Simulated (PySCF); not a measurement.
# CH₉NOSi₂: core binding energies at several levels of theory, part 2 of 4

PySCF 2.14.0. Atoms count from 0.

## (5) X-ray photoelectron lines: PBE0, X2C

The job: settings as JSON, then the geometry in Å.

```
{"job": {"kind": "xps", "xc": "PBE0"}, "charge": 0, "multiplicity": 1}
C     -1.911646    -1.006337     0.198253
Si    -0.573094     0.000916     1.011069
N     -0.658184     1.629131     0.457345
O      0.891776    -0.729402     0.644158
Si     2.293572    -0.240882    -0.086267
H     -2.910890    -0.663375     0.505873
H     -1.839453    -0.922160    -0.898153
H     -1.809027    -2.070830     0.456742
H     -0.673155     0.034657     2.496913
H     -0.829670     1.861092    -0.513363
H     -0.201484     2.387940     0.947867
H      2.054268     0.148951    -1.511811
H      3.259759    -1.375314    -0.056432
H      2.900424     0.930697     0.620184
```

With the program's defaults for keys left out, this is: delta-SCF UKS PBE0, pcX-2 on the ionised atom, pcseg-1 elsewhere, spin-free X2C.

The log of the run:

```text
ground state, core basis on atom 0 (C), 154 functions
  cycle   1  E = -753.18756328  |g| = 7.73e-01
  cycle   2  E = -753.00792844  |g| = 1.22e+00
  cycle   3  E = -753.30310356  |g| = 1.37e-01
  cycle   4  E = -753.30665254  |g| = 4.60e-02
  cycle   5  E = -753.30710090  |g| = 1.01e-02
  cycle   6  E = -753.30712281  |g| = 2.54e-03
  cycle   7  E = -753.30712384  |g| = 4.07e-04
  E(ground) = -753.30671326 Eh
hole in C 1s of atom 0
  cycle   1  E = -742.10378457  |g| = 1.51e+00
  cycle   2  E = -741.83814827  |g| = 1.52e+00
  cycle   3  E = -742.63748618  |g| = 2.35e-01
  cycle   4  E = -742.65644818  |g| = 9.26e-02
  cycle   5  E = -742.65962723  |g| = 2.32e-02
  cycle   6  E = -742.65982255  |g| = 7.37e-03
  cycle   7  E = -742.65984658  |g| = 2.62e-03
  cycle   8  E = -742.65985180  |g| = 7.27e-04
  cycle   9  E = -742.65985315  |g| = 2.40e-04
  E(ion) = -742.65944818 Eh   <S^2> = 0.7624   hole on atom = 1.000   binding energy = 289.727 eV
ground state, core basis on atom 1 (Si), 165 functions
  cycle   1  E = -753.38572736  |g| = 2.12e-01
  cycle   2  E = -753.38587563  |g| = 3.77e-02
  cycle   3  E = -753.38595902  |g| = 2.48e-02
  cycle   4  E = -753.38606859  |g| = 3.65e-03
  cycle   5  E = -753.38607094  |g| = 8.29e-04
  cycle   6  E = -753.38607338  |g| = 1.60e-04
  E(ground) = -753.38590017 Eh
hole in Si 1s of atom 1
  cycle   1  E = -684.51514069  |g| = 4.39e+00
  cycle   2  E = -684.92232022  |g| = 1.90e+00
  cycle   3  E = -685.40916593  |g| = 5.98e-01
  cycle   4  E = -685.56184046  |g| = 2.17e-01
  cycle   5  E = -685.58014927  |g| = 7.25e-02
  cycle   6  E = -685.58239594  |g| = 1.12e-02
  cycle   7  E = -685.58242455  |g| = 7.72e-03
  cycle   8  E = -685.58244784  |g| = 1.07e-03
  cycle   9  E = -685.58244906  |g| = 3.39e-04
  E(ion) = -685.58232196 Eh   <S^2> = 0.7516   hole on atom = 1.000   binding energy = 1845.029 eV
hole in Si 2p of atom 1
  cycle   1  E = -749.13003725  |g| = 1.23e+00
  cycle   2  E = -749.15017412  |g| = 9.56e-01
  cycle   3  E = -749.43069554  |g| = 2.10e-01
  cycle   4  E = -749.44984408  |g| = 7.29e-02
  cycle   5  E = -749.45160094  |g| = 2.91e-02
  cycle   6  E = -749.45196829  |g| = 5.89e-03
  cycle   7  E = -749.45198284  |g| = 1.44e-03
  cycle   8  E = -749.45198284  |g| = 5.88e-04
  cycle   9  E = -749.45198294  |g| = 1.46e-04
  E(ion) = -749.45187831 Eh   <S^2> = 0.7518   hole on atom = 1.002   binding energy = 107.050 eV
  2p3/2 = 106.813 eV   2p1/2 = 107.431 eV
ground state, core basis on atom 2 (N), 154 functions
  cycle   1  E = -753.32063908  |g| = 7.36e-02
  cycle   2  E = -753.32064020  |g| = 1.97e-02
  cycle   3  E = -753.32060880  |g| = 2.40e-02
  cycle   4  E = -753.32072188  |g| = 2.77e-03
  cycle   5  E = -753.32072325  |g| = 5.70e-04
  cycle   6  E = -753.32072403  |g| = 1.20e-04
  E(ground) = -753.32034264 Eh
hole in N 1s of atom 2
  cycle   1  E = -737.77690861  |g| = 1.87e+00
  cycle   2  E = -737.51405449  |g| = 1.81e+00
  cycle   3  E = -738.44421718  |g| = 2.72e-01
  cycle   4  E = -738.46046324  |g| = 1.51e-01
  cycle   5  E = -738.46893748  |g| = 2.68e-02
  cycle   6  E = -738.46919054  |g| = 7.38e-03
  cycle   7  E = -738.46921892  |g| = 2.10e-03
  cycle   8  E = -738.46922208  |g| = 5.97e-04
  cycle   9  E = -738.46922311  |g| = 1.95e-04
  E(ion) = -738.46897166 Eh   <S^2> = 0.7601   hole on atom = 1.000   binding energy = 404.126 eV
ground state, core basis on atom 3 (O), 154 functions
  cycle   1  E = -753.34060171  |g| = 9.42e-02
  cycle   2  E = -753.34023831  |g| = 5.92e-02
  cycle   3  E = -753.34045803  |g| = 4.91e-02
  cycle   4  E = -753.34088177  |g| = 2.74e-03
  cycle   5  E = -753.34088353  |g| = 8.12e-04
  cycle   6  E = -753.34088285  |g| = 1.01e-04
  E(ground) = -753.34083552 Eh
hole in O 1s of atom 3
  cycle   1  E = -732.78391279  |g| = 2.24e+00
  cycle   2  E = -732.50680721  |g| = 2.08e+00
  cycle   3  E = -733.58270663  |g| = 3.29e-01
  cycle   4  E = -733.60402497  |g| = 1.85e-01
  cycle   5  E = -733.61911511  |g| = 3.26e-02
  cycle   6  E = -733.61951616  |g| = 6.79e-03
  cycle   7  E = -733.61953898  |g| = 2.02e-03
  cycle   8  E = -733.61954142  |g| = 4.49e-04
  E(ion) = -733.61954835 Eh   <S^2> = 0.7581   hole on atom = 1.000   binding energy = 536.644 eV
ground state, core basis on atom 4 (Si), 165 functions
  cycle   1  E = -753.37876336  |g| = 2.21e-01
  cycle   2  E = -753.37733919  |g| = 1.20e-01
  cycle   3  E = -753.37774978  |g| = 1.06e-01
  cycle   4  E = -753.37983746  |g| = 8.56e-03
  cycle   5  E = -753.37984780  |g| = 1.74e-03
  cycle   6  E = -753.37984998  |g| = 2.58e-04
  E(ground) = -753.37968296 Eh
hole in Si 1s of atom 4
  cycle   1  E = -684.50994032  |g| = 4.38e+00
  cycle   2  E = -684.81252468  |g| = 1.94e+00
  cycle   3  E = -685.36687444  |g| = 6.46e-01
  cycle   4  E = -685.54830364  |g| = 2.54e-01
  cycle   5  E = -685.57334488  |g| = 8.50e-02
  cycle   6  E = -685.57656483  |g| = 1.21e-02
  cycle   7  E = -685.57660971  |g| = 7.51e-03
  cycle   8  E = -685.57663223  |g| = 1.88e-03
  cycle   9  E = -685.57663401  |g| = 4.60e-04
  E(ion) = -685.57641697 Eh   <S^2> = 0.7518   hole on atom = 1.000   binding energy = 1845.021 eV
hole in Si 2p of atom 4
  cycle   1  E = -749.12302747  |g| = 1.22e+00
  cycle   2  E = -749.16667775  |g| = 9.07e-01
  cycle   3  E = -749.41895560  |g| = 2.18e-01
  cycle   4  E = -749.43813976  |g| = 9.25e-02
  cycle   5  E = -749.44124401  |g| = 2.74e-02
  cycle   6  E = -749.44155304  |g| = 9.88e-03
  cycle   7  E = -749.44159221  |g| = 1.90e-03
  cycle   8  E = -749.44159312  |g| = 6.66e-04
  cycle   9  E = -749.44159368  |g| = 2.37e-04
  E(ion) = -749.44138637 Eh   <S^2> = 0.7522   hole on atom = 1.002   binding energy = 107.167 eV
  2p3/2 = 106.932 eV   2p1/2 = 107.549 eV
```

It took 57 s on 1 thread of Arm Neoverse V1, shared host; peak memory 0.64 GiB.

Binding energies by hole, beside the orbital energy of the ground state; the difference holds orbital relaxation and, for a density functional, its self-interaction error:

```
       hole  stands for                   environment  ΔSCF (eV; 2p as the shell's mean)  −ε (eV)   ⟨S²⟩
  C1s on C0          C0    methyl carbon bonded to Si                             289.73    277.9  0.762
Si1s on Si1         Si1  silicon bonded to C, N, O, H                            1845.03   1807.0  0.752
Si2p on Si1         Si1  silicon bonded to C, N, O, H                             107.02     99.8  0.752
  N1s on N2          N2    nitrogen bonded to Si, 2 H                             404.13    391.1  0.760
  O1s on O3          O3         oxygen bonded to 2 Si                             536.64    522.6  0.758
Si1s on Si4         Si4      silicon bonded to O, 3 H                            1845.02   1807.0  0.752
Si2p on Si4         Si4      silicon bonded to O, 3 H                             107.14     99.8  0.752
```

With the spin-orbit splitting: Si1 2p3/2 106.81, 2p1/2 107.43 eV; Si4 2p3/2 106.93, 2p1/2 107.55 eV. The table gives each 2p level as the mean over the whole 2p shell (two parts 2p3/2, one part 2p1/2), which differs a little from the single hole in the log.

## (6) Core holes by ΔSCF: PBE, X2C

Settings changed since step 5:

```diff
@@ -1,2 +1,2 @@
-{"job": {"kind": "xps", "xc": "PBE0"}, "charge": 0, "multiplicity": 1}
+{"job": {"kind": "xps", "xc": "PBE"}, "charge": 0, "multiplicity": 1}
 C     -1.911646    -1.006337     0.198253
```

Level: delta-SCF UKS PBE, pcX-2 on the ionised atom, pcseg-1 elsewhere, spin-free X2C.

The log of the run:

```text
ground state, core basis on atom 0 (C), 154 functions
  cycle   1  E = -753.04913509  |g| = 9.55e-01
  cycle   2  E = -752.31886884  |g| = 2.07e+00
  cycle   3  E = -753.21566715  |g| = 3.15e-01
  cycle   4  E = -753.23567700  |g| = 1.12e-01
  cycle   5  E = -753.23817296  |g| = 3.59e-02
  cycle   6  E = -753.23847475  |g| = 1.09e-02
  cycle   7  E = -753.23850704  |g| = 2.12e-03
  cycle   8  E = -753.23850523  |g| = 4.19e-04
  E(ground) = -753.23796083 Eh
hole in C 1s of atom 0
  cycle   1  E = -742.04587599  |g| = 1.52e+00
  cycle   2  E = -741.23518074  |g| = 1.93e+00
  cycle   3  E = -742.55314206  |g| = 3.49e-01
  cycle   4  E = -742.57717082  |g| = 2.61e-01
  cycle   5  E = -742.60304975  |g| = 5.84e-02
  cycle   6  E = -742.60409385  |g| = 2.81e-02
  cycle   7  E = -742.60442501  |g| = 4.54e-03
  cycle   8  E = -742.60443449  |g| = 1.20e-03
  cycle   9  E = -742.60443531  |g| = 2.84e-04
  E(ion) = -742.60391131 Eh   <S^2> = 0.7602   hole on atom = 1.000   binding energy = 289.367 eV
ground state, core basis on atom 1 (Si), 165 functions
  cycle   1  E = -753.31701637  |g| = 2.71e-01
  cycle   2  E = -753.31700611  |g| = 6.03e-02
  cycle   3  E = -753.31703723  |g| = 4.88e-02
  cycle   4  E = -753.31749374  |g| = 9.40e-03
  cycle   5  E = -753.31751063  |g| = 3.62e-03
  cycle   6  E = -753.31751292  |g| = 4.63e-04
  E(ground) = -753.31727506 Eh
hole in Si 1s of atom 1
  cycle   1  E = -684.48049134  |g| = 4.42e+00
  cycle   2  E = -684.22527254  |g| = 2.45e+00
  cycle   3  E = -685.00595444  |g| = 9.94e-01
  cycle   4  E = -685.48832644  |g| = 3.89e-01
  cycle   5  E = -685.54002090  |g| = 1.98e-01
  cycle   6  E = -685.55827715  |g| = 3.12e-02
  cycle   7  E = -685.55837496  |g| = 2.75e-02
  cycle   8  E = -685.55867854  |g| = 5.71e-03
  cycle   9  E = -685.55869279  |g| = 1.73e-03
  cycle  10  E = -685.55869415  |g| = 2.86e-04
  E(ion) = -685.55851906 Eh   <S^2> = 0.7513   hole on atom = 1.000   binding energy = 1843.810 eV
hole in Si 2p of atom 1
  cycle   1  E = -749.07089117  |g| = 1.24e+00
  cycle   2  E = -748.75678954  |g| = 1.33e+00
  cycle   3  E = -749.33125897  |g| = 3.58e-01
  cycle   4  E = -749.38791887  |g| = 1.49e-01
  cycle   5  E = -749.39537360  |g| = 6.11e-02
  cycle   6  E = -749.39720374  |g| = 1.00e-02
  cycle   7  E = -749.39725475  |g| = 2.50e-03
  cycle   8  E = -749.39725741  |g| = 1.35e-03
  cycle   9  E = -749.39725759  |g| = 4.70e-04
  E(ion) = -749.39711196 Eh   <S^2> = 0.7512   hole on atom = 1.002   binding energy = 106.673 eV
  2p3/2 = 106.426 eV   2p1/2 = 107.052 eV
ground state, core basis on atom 2 (N), 154 functions
  cycle   1  E = -753.25173769  |g| = 9.24e-02
  cycle   2  E = -753.25164344  |g| = 3.24e-02
  cycle   3  E = -753.25143856  |g| = 4.65e-02
  cycle   4  E = -753.25187215  |g| = 9.05e-03
  cycle   5  E = -753.25189460  |g| = 1.67e-03
  cycle   6  E = -753.25189313  |g| = 5.66e-04
  cycle   7  E = -753.25189426  |g| = 4.65e-05
  E(ground) = -753.25136012 Eh
hole in N 1s of atom 2
  cycle   1  E = -737.71857677  |g| = 1.88e+00
  cycle   2  E = -735.88039612  |g| = 2.54e+00
  cycle   3  E = -738.27887577  |g| = 5.16e-01
  cycle   4  E = -738.28729349  |g| = 5.58e-01
  cycle   5  E = -738.40305701  |g| = 1.54e-01
  cycle   6  E = -738.41248397  |g| = 3.00e-02
  cycle   7  E = -738.41289159  |g| = 1.19e-02
  cycle   8  E = -738.41296420  |g| = 3.32e-03
  cycle   9  E = -738.41297091  |g| = 7.77e-04
  cycle  10  E = -738.41297101  |g| = 2.68e-04
  E(ion) = -738.41263229 Eh   <S^2> = 0.7581   hole on atom = 1.000   binding energy = 403.782 eV
ground state, core basis on atom 3 (O), 154 functions
  cycle   1  E = -753.27063717  |g| = 1.17e-01
  cycle   2  E = -753.26921782  |g| = 9.91e-02
  cycle   3  E = -753.26950262  |g| = 9.20e-02
  cycle   4  E = -753.27100692  |g| = 4.46e-03
  cycle   5  E = -753.27101400  |g| = 7.98e-04
  cycle   6  E = -753.27101196  |g| = 3.39e-04
  E(ground) = -753.27094895 Eh
hole in O 1s of atom 3
  cycle   1  E = -732.72251285  |g| = 2.26e+00
  cycle   2  E = -731.74017645  |g| = 2.54e+00
  cycle   3  E = -733.42090879  |g| = 5.79e-01
  cycle   4  E = -733.42671480  |g| = 5.24e-01
  cycle   5  E = -733.55531803  |g| = 1.04e-01
  cycle   6  E = -733.55975779  |g| = 2.90e-02
  cycle   7  E = -733.56018891  |g| = 8.82e-03
  cycle   8  E = -733.56022684  |g| = 1.67e-03
  cycle   9  E = -733.56022905  |g| = 3.25e-04
  E(ion) = -733.56027635 Eh   <S^2> = 0.7565   hole on atom = 1.000   binding energy = 536.355 eV
ground state, core basis on atom 4 (Si), 165 functions
  cycle   1  E = -753.31015561  |g| = 2.80e-01
  cycle   2  E = -753.30620206  |g| = 1.73e-01
  cycle   3  E = -753.30325956  |g| = 2.08e-01
  cycle   4  E = -753.31136703  |g| = 2.21e-02
  cycle   5  E = -753.31145388  |g| = 6.01e-03
  cycle   6  E = -753.31146134  |g| = 1.19e-03
  cycle   7  E = -753.31146204  |g| = 2.62e-04
  E(ground) = -753.31124506 Eh
hole in Si 1s of atom 4
  cycle   1  E = -684.47564182  |g| = 4.41e+00
  cycle   2  E = -682.74620717  |g| = 2.70e+00
  cycle   3  E = -678.13450866  |g| = 3.08e+00
  cycle   4  E = -685.32849211  |g| = 6.57e-01
  cycle   5  E = -685.40191928  |g| = 6.14e-01
  cycle   6  E = -685.53636482  |g| = 1.75e-01
  cycle   7  E = -685.55117367  |g| = 5.10e-02
  cycle   8  E = -685.55251249  |g| = 2.08e-02
  cycle   9  E = -685.55270087  |g| = 5.28e-03
  cycle  10  E = -685.55271535  |g| = 1.12e-03
  cycle  11  E = -685.55271512  |g| = 3.43e-04
  E(ion) = -685.55244020 Eh   <S^2> = 0.7514   hole on atom = 1.000   binding energy = 1843.811 eV
hole in Si 2p of atom 4
  cycle   1  E = -749.06422585  |g| = 1.23e+00
  cycle   2  E = -747.36947786  |g| = 1.72e+00
  cycle   3  E = -748.95287526  |g| = 9.34e-01
  cycle   4  E = -749.35269399  |g| = 2.12e-01
  cycle   5  E = -749.36810475  |g| = 2.16e-01
  cycle   6  E = -749.38454437  |g| = 7.29e-02
  cycle   7  E = -749.38664654  |g| = 1.88e-02
  cycle   8  E = -749.38682481  |g| = 4.88e-03
  cycle   9  E = -749.38683766  |g| = 1.02e-03
  cycle  10  E = -749.38683763  |g| = 3.73e-04
  E(ion) = -749.38657430 Eh   <S^2> = 0.7515   hole on atom = 1.002   binding energy = 106.796 eV
  2p3/2 = 106.551 eV   2p1/2 = 107.176 eV
```

Wall time 30 s (1 thread of Arm Neoverse V1, shared host); peak memory 0.54 GiB.

The holes in one table. −ε is the ground-state orbital energy:

```
       hole  stands for                   environment  ΔSCF (eV; 2p as the shell's mean)  −ε (eV)   ⟨S²⟩
  C1s on C0          C0    methyl carbon bonded to Si                             289.37    268.7  0.760
Si1s on Si1         Si1  silicon bonded to C, N, O, H                            1843.81   1783.8  0.751
Si2p on Si1         Si1  silicon bonded to C, N, O, H                             106.64     94.3  0.751
  N1s on N2          N2    nitrogen bonded to Si, 2 H                             403.78    380.3  0.758
  O1s on O3          O3         oxygen bonded to 2 Si                             536.35    510.1  0.757
Si1s on Si4         Si4      silicon bonded to O, 3 H                            1843.81   1783.8  0.751
Si2p on Si4         Si4      silicon bonded to O, 3 H                             106.76     94.3  0.751
```

With the spin-orbit splitting: Si1 2p3/2 106.43, 2p1/2 107.05 eV; Si4 2p3/2 106.55, 2p1/2 107.18 eV. The table gives each 2p level as the mean over the whole 2p shell (two parts 2p3/2, one part 2p1/2), which differs a little from the single hole in the log.

## (7) X-ray photoelectron lines: HF, X2C

Settings changed since step 6:

```diff
@@ -1,2 +1,2 @@
-{"job": {"kind": "xps", "xc": "PBE"}, "charge": 0, "multiplicity": 1}
+{"job": {"kind": "xps", "xc": "HF"}, "charge": 0, "multiplicity": 1}
 C     -1.911646    -1.006337     0.198253
```

Level: delta-SCF UKS HF, pcX-2 on the ionised atom, pcseg-1 elsewhere, spin-free X2C.

The log of the run:

```text
ground state, core basis on atom 0 (C), 154 functions
  cycle   1  E = -751.45032075  |g| = 5.73e-01
  cycle   2  E = -751.51551144  |g| = 3.40e-01
  cycle   3  E = -751.53786815  |g| = 6.95e-02
  cycle   4  E = -751.53934240  |g| = 1.03e-02
  cycle   5  E = -751.53937848  |g| = 3.61e-03
  cycle   6  E = -751.53938248  |g| = 8.22e-04
  cycle   7  E = -751.53938283  |g| = 1.80e-04
  E(ground) = -751.53938283 Eh
hole in C 1s of atom 0
  cycle   1  E = -740.32878745  |g| = 1.49e+00
  cycle   2  E = -740.69928343  |g| = 7.38e-01
  cycle   3  E = -740.87685680  |g| = 9.54e-02
  cycle   4  E = -740.88059585  |g| = 2.11e-02
  cycle   5  E = -740.88106481  |g| = 1.45e-02
  cycle   6  E = -740.88139301  |g| = 7.40e-03
  cycle   7  E = -740.88152177  |g| = 2.25e-03
  cycle   8  E = -740.88152980  |g| = 9.65e-04
  cycle   9  E = -740.88153092  |g| = 2.46e-04
  E(ion) = -740.88153092 Eh   <S^2> = 0.7827   hole on atom = 1.000   binding energy = 290.015 eV
ground state, core basis on atom 1 (Si), 165 functions
  cycle   1  E = -751.62108980  |g| = 7.82e-02
  cycle   2  E = -751.62148625  |g| = 1.02e-02
  cycle   3  E = -751.62150612  |g| = 2.87e-03
  cycle   4  E = -751.62150823  |g| = 7.14e-04
  cycle   5  E = -751.62150846  |g| = 2.15e-04
  E(ground) = -751.62150846 Eh
hole in Si 1s of atom 1
  cycle   1  E = -682.66298663  |g| = 4.32e+00
  cycle   2  E = -683.58821994  |g| = 1.01e+00
  cycle   3  E = -683.69436175  |g| = 1.15e-01
  cycle   4  E = -683.69871609  |g| = 3.78e-02
  cycle   5  E = -683.69932568  |g| = 9.00e-03
  cycle   6  E = -683.69937924  |g| = 3.57e-03
  cycle   7  E = -683.69939444  |g| = 1.47e-03
  cycle   8  E = -683.69939799  |g| = 8.13e-04
  cycle   9  E = -683.69939919  |g| = 3.39e-04
  E(ion) = -683.69939919 Eh   <S^2> = 0.7537   hole on atom = 1.000   binding energy = 1848.255 eV
hole in Si 2p of atom 1
  cycle   1  E = -747.38032679  |g| = 1.21e+00
  cycle   2  E = -747.65253292  |g| = 4.16e-01
  cycle   3  E = -747.69062819  |g| = 4.72e-02
  cycle   4  E = -747.69160405  |g| = 1.97e-02
  cycle   5  E = -747.69183758  |g| = 7.55e-03
  cycle   6  E = -747.69189565  |g| = 3.65e-03
  cycle   7  E = -747.69191925  |g| = 1.63e-03
  cycle   8  E = -747.69192428  |g| = 7.98e-04
  cycle   9  E = -747.69192544  |g| = 2.63e-04
  E(ion) = -747.69192544 Eh   <S^2> = 0.7585   hole on atom = 1.002   binding energy = 106.929 eV
  2p3/2 = 106.740 eV   2p1/2 = 107.336 eV
ground state, core basis on atom 2 (N), 154 functions
  cycle   1  E = -751.55357078  |g| = 3.05e-02
  cycle   2  E = -751.55367037  |g| = 5.41e-03
  cycle   3  E = -751.55367662  |g| = 2.97e-03
  cycle   4  E = -751.55367849  |g| = 5.26e-04
  cycle   5  E = -751.55367862  |g| = 1.86e-04
  E(ground) = -751.55367862 Eh
hole in N 1s of atom 2
  cycle   1  E = -736.00616838  |g| = 1.84e+00
  cycle   2  E = -736.44055452  |g| = 9.80e-01
  cycle   3  E = -736.68960992  |g| = 1.03e-01
  cycle   4  E = -736.69320406  |g| = 2.39e-02
  cycle   5  E = -736.69362260  |g| = 1.52e-02
  cycle   6  E = -736.69387655  |g| = 6.32e-03
  cycle   7  E = -736.69394091  |g| = 1.89e-03
  cycle   8  E = -736.69394609  |g| = 6.90e-04
  cycle   9  E = -736.69394666  |g| = 2.09e-04
  E(ion) = -736.69394666 Eh   <S^2> = 0.7745   hole on atom = 1.000   binding energy = 404.354 eV
ground state, core basis on atom 3 (O), 154 functions
  cycle   1  E = -751.57768120  |g| = 4.46e-02
  cycle   2  E = -751.57790178  |g| = 1.32e-02
  cycle   3  E = -751.57792904  |g| = 6.51e-03
  cycle   4  E = -751.57793647  |g| = 5.60e-04
  cycle   5  E = -751.57793658  |g| = 2.48e-04
  E(ground) = -751.57793658 Eh
hole in O 1s of atom 3
  cycle   1  E = -731.02651801  |g| = 2.21e+00
  cycle   2  E = -731.55806297  |g| = 1.17e+00
  cycle   3  E = -731.85071507  |g| = 1.01e-01
  cycle   4  E = -731.85354276  |g| = 2.14e-02
  cycle   5  E = -731.85385097  |g| = 1.22e-02
  cycle   6  E = -731.85397968  |g| = 4.26e-03
  cycle   7  E = -731.85399947  |g| = 9.95e-04
  cycle   8  E = -731.85400057  |g| = 3.74e-04
  E(ion) = -731.85400057 Eh   <S^2> = 0.7678   hole on atom = 1.000   binding energy = 536.716 eV
ground state, core basis on atom 4 (Si), 165 functions
  cycle   1  E = -751.61408118  |g| = 8.85e-02
  cycle   2  E = -751.61453370  |g| = 3.71e-02
  cycle   3  E = -751.61474718  |g| = 1.18e-02
  cycle   4  E = -751.61477378  |g| = 9.39e-04
  cycle   5  E = -751.61477418  |g| = 3.34e-04
  E(ground) = -751.61477418 Eh
hole in Si 1s of atom 4
  cycle   1  E = -682.65531335  |g| = 4.31e+00
  cycle   2  E = -683.60084448  |g| = 9.90e-01
  cycle   3  E = -683.68881281  |g| = 9.45e-02
  cycle   4  E = -683.69082602  |g| = 4.10e-02
  cycle   5  E = -683.69145842  |g| = 7.45e-03
  cycle   6  E = -683.69150115  |g| = 2.95e-03
  cycle   7  E = -683.69151540  |g| = 1.57e-03
  cycle   8  E = -683.69152141  |g| = 7.24e-04
  cycle   9  E = -683.69152256  |g| = 3.10e-04
  E(ion) = -683.69152256 Eh   <S^2> = 0.7543   hole on atom = 1.000   binding energy = 1848.286 eV
hole in Si 2p of atom 4
  cycle   1  E = -747.37099106  |g| = 1.20e+00
  cycle   2  E = -747.65504769  |g| = 3.80e-01
  cycle   3  E = -747.67852698  |g| = 3.97e-02
  cycle   4  E = -747.67904979  |g| = 2.20e-02
  cycle   5  E = -747.67926984  |g| = 6.37e-03
  cycle   6  E = -747.67931911  |g| = 3.23e-03
  cycle   7  E = -747.67933930  |g| = 1.38e-03
  cycle   8  E = -747.67934326  |g| = 5.64e-04
  cycle   9  E = -747.67934373  |g| = 2.27e-04
  E(ion) = -747.67934373 Eh   <S^2> = 0.7569   hole on atom = 1.002   binding energy = 107.089 eV
  2p3/2 = 106.883 eV   2p1/2 = 107.477 eV
```

It took 35 s on 1 thread of Arm Neoverse V1, shared host; peak memory 0.56 GiB.

The holes in one table. −ε is the ground-state orbital energy:

```
       hole  stands for                   environment  ΔSCF (eV; 2p as the shell's mean)  −ε (eV)   ⟨S²⟩
  C1s on C0          C0    methyl carbon bonded to Si                             290.01    305.1  0.783
Si1s on Si1         Si1  silicon bonded to C, N, O, H                            1848.25   1876.5  0.754
Si2p on Si1         Si1  silicon bonded to C, N, O, H                             106.94    115.4  0.759
  N1s on N2          N2    nitrogen bonded to Si, 2 H                             404.35    423.1  0.775
  O1s on O3          O3         oxygen bonded to 2 Si                             536.72    559.2  0.768
Si1s on Si4         Si4      silicon bonded to O, 3 H                            1848.29   1876.5  0.754
Si2p on Si4         Si4      silicon bonded to O, 3 H                             107.08    115.5  0.757
```

With the spin-orbit splitting: Si1 2p3/2 106.74, 2p1/2 107.34 eV; Si4 2p3/2 106.88, 2p1/2 107.48 eV. The table gives each 2p level as the mean over the whole 2p shell (two parts 2p3/2, one part 2p1/2), which differs a little from the single hole in the log.

[end of part 2 of 4]
